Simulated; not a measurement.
# Zn3SbP: from a guess to a relaxed structure, part 2 of 2

Aim: relax a trial structure of Zn3SbP and see where it ends.

DFT PBE, scalar-relativistic, plane waves, PAW. The steps go on from the part before.

## (4) Full relaxation

The end of the coarse run is made exact in the group found at a tolerance of 0.06 Å and reduced to its primitive cell.

input.yaml reads:

```yaml
crystal:
  lattice:
    - [5.0864245641, 0.0, 0.0]
    - [0.0, 5.0864245641, 0.0]
    - [0.0, 0.0, 5.0864245641]
  atoms:
    - { symbol: Zn, position: [0.5, 0.0, 0.0] }
    - { symbol: Zn, position: [0.0, 0.5, 0.0] }
    - { symbol: Zn, position: [0.0, 0.0, 0.5] }
    - { symbol: Sb, position: [0.0, 0.0, 0.0] }
    - { symbol: P, position: [0.5, 0.5, 0.5] }
basis:
  ecutwfc: 420
kpoints:
  mp_grid: { grid: [8, 8, 8] }
hamiltonian:
  xc: pbe
scf:
  occupations: { method: gaussian, width: 0.1 }
output:
  forces: true
  stress: true
  eigenvalues: true
relax:
  adjacent_minimum: "off"
  f_tol: 0.01
  max_steps: 80
  cell: { stress_tol: 0.05 }
```

Started as:

```sh
dft run input.yaml --threads 1 --pin off --max-ram 2560MiB --backend cpu --events-out ev --progress --plain --runs-dir out
```

What it wrote (excerpt; [...] marks lines left out):

```text
Warning: RAYON_NUM_THREADS=1 ignored (pool sized by the plan → 1); use --threads N
[...]
Pseudopotentials: kind: paw
Pseudopotential: Zn, paw, valence charge 12, recommended cutoff 420 eV (normal), Zn.paw
Pseudopotential: Sb, paw, valence charge 15, recommended cutoff 420 eV (normal), Sb.paw
Pseudopotential: P, paw, valence charge 5, recommended cutoff 420 eV (normal), P.paw
Functional definition: PBE
[...]
Crystal: 5 atoms, lattice volume = 131.595 Å³
Basis set: ecut = 420 eV, 2553 PW (Γ), exchange–correlation on 72×72×72 points (8 copies of the dense FFT grid, shifted against one another)
Bands: 34, of which v1, the nominal top of the filled ones, is band 28 counted from 1 (27 counted from 0)
Symmetry: 48 space group operations
Space group: Pm-3m (ITA 221), of the structure as read, at distance tolerance 5.1e-5 Å
k-points: 35 of 512
[...]
        0.000000      -0.000000       0.005567
  P = ⅓ Tr σ = 0.0056 GPa (0.056 kbar)
--- Band table (eV; the first three rows and the last of 35) ---
[...]
--- Relaxed structure (3 steps of the walk, 3 accepted, 1 SCFs on fresh bases) ---
  F+E_penalty+E_count = -17193.06755903 eV   max|allowed force component| = 2.987e-29 eV/Å   (the final SCF, on the basis selected at the relaxed cell)
  cell:  # Å, volume = 133.7227 Å³
    - [5.113697716430775, 1.2518544638517033e-33, 3.2098832406453934e-35]
    - [1.2518544638517033e-33, 5.113697716430775, 0.0]
    - [-2.246918268451775e-34, 0.0, 5.113697716430775]
  atoms:
    - { symbol: Zn, position: [0.5000000000000001, -5.669757681142601e-38, 5.916268884468392e-38] }
    - { symbol: Zn, position: [3.6286449157077575e-36, 0.5000000000000001, 1.5776717024435878e-37] }
    - { symbol: Zn, position: [2.839809064463031e-36, 3.3772034881311467e-37, 0.5000000000000001] }
    - { symbol: Sb, position: [1.656555287694189e-36, 1.035347055039526e-37, 5.916268884181389e-38] }
    - { symbol: P, position: [0.5000000000000001, 0.5000000000000001, 0.5000000000000001] }
```

Run time: 13 s. Hardware: 1 thread of AMD EPYC 9R45 (Zen 5), shared host; peak memory 0.53 GiB.

The steps of the relaxation:

| step | energy from step 1 (eV/cell) | largest force component (eV/Å) | pressure (GPa) | volume (Å³) |
| --- | --- | --- | --- | --- |
| 1 | 0.0000 | 0.0000 | 0.56 | 131.59 |
| 2 | -0.0029 | 0.0000 | 0.17 | 133.07 |
| 3 | -0.0030 | 0.0000 | 0.01 | 133.72 |
| 4 | -0.0037 | 0.0000 | 0.01 | 133.72 |

Step 1 is the start. Step 4 repeats the geometry before it on a plane-wave basis chosen anew for that cell, so its energy need not be comparable with the rows above.

|  | before | after | change |
| --- | --- | --- | --- |
| a (Å) | 5.086 | 5.114 | +0.5 % |
| b (Å) | 5.086 | 5.114 | +0.5 % |
| c (Å) | 5.086 | 5.114 | +0.5 % |
| volume (Å³/atom) | 26.32 | 26.74 | +1.6 % |
| shortest distance (Å) | 2.543 | 2.557 | +0.5 % |
| space group (0.01 Å) | Pm-3m | Pm-3m | same |

The run keeps the 48 symmetry operations of the start, so it could not have lowered the symmetry.

## (5) Results

The summary covers parts 1 to 2. Changes of volume or cell count from the first structure of part 1.

| quantity | value |
| --- | --- |
| symmetry at the end (tolerance 0.05 Å) | space group Pm-3m (No. 221) |
| conventional cell | a = 5.114 Å, b = 5.114 Å, c = 5.114 Å, α = 90.00°, β = 90.00°, γ = 90.00° |
| volume | 26.74 Å³/atom |
| energy over the elements, black P | +0.84 eV/atom |
| gap on the mesh | none (metal) |

What this shows: The space group Pm-3m (No. 221) is kept, and the volume per atom grows by 18.3 % from the first guess. With a positive formation energy it can't be a ground state. No finished test with a distortion of lower symmetry is shown, so the end may be a saddle point. Spin-orbit coupling is left out for Sb.
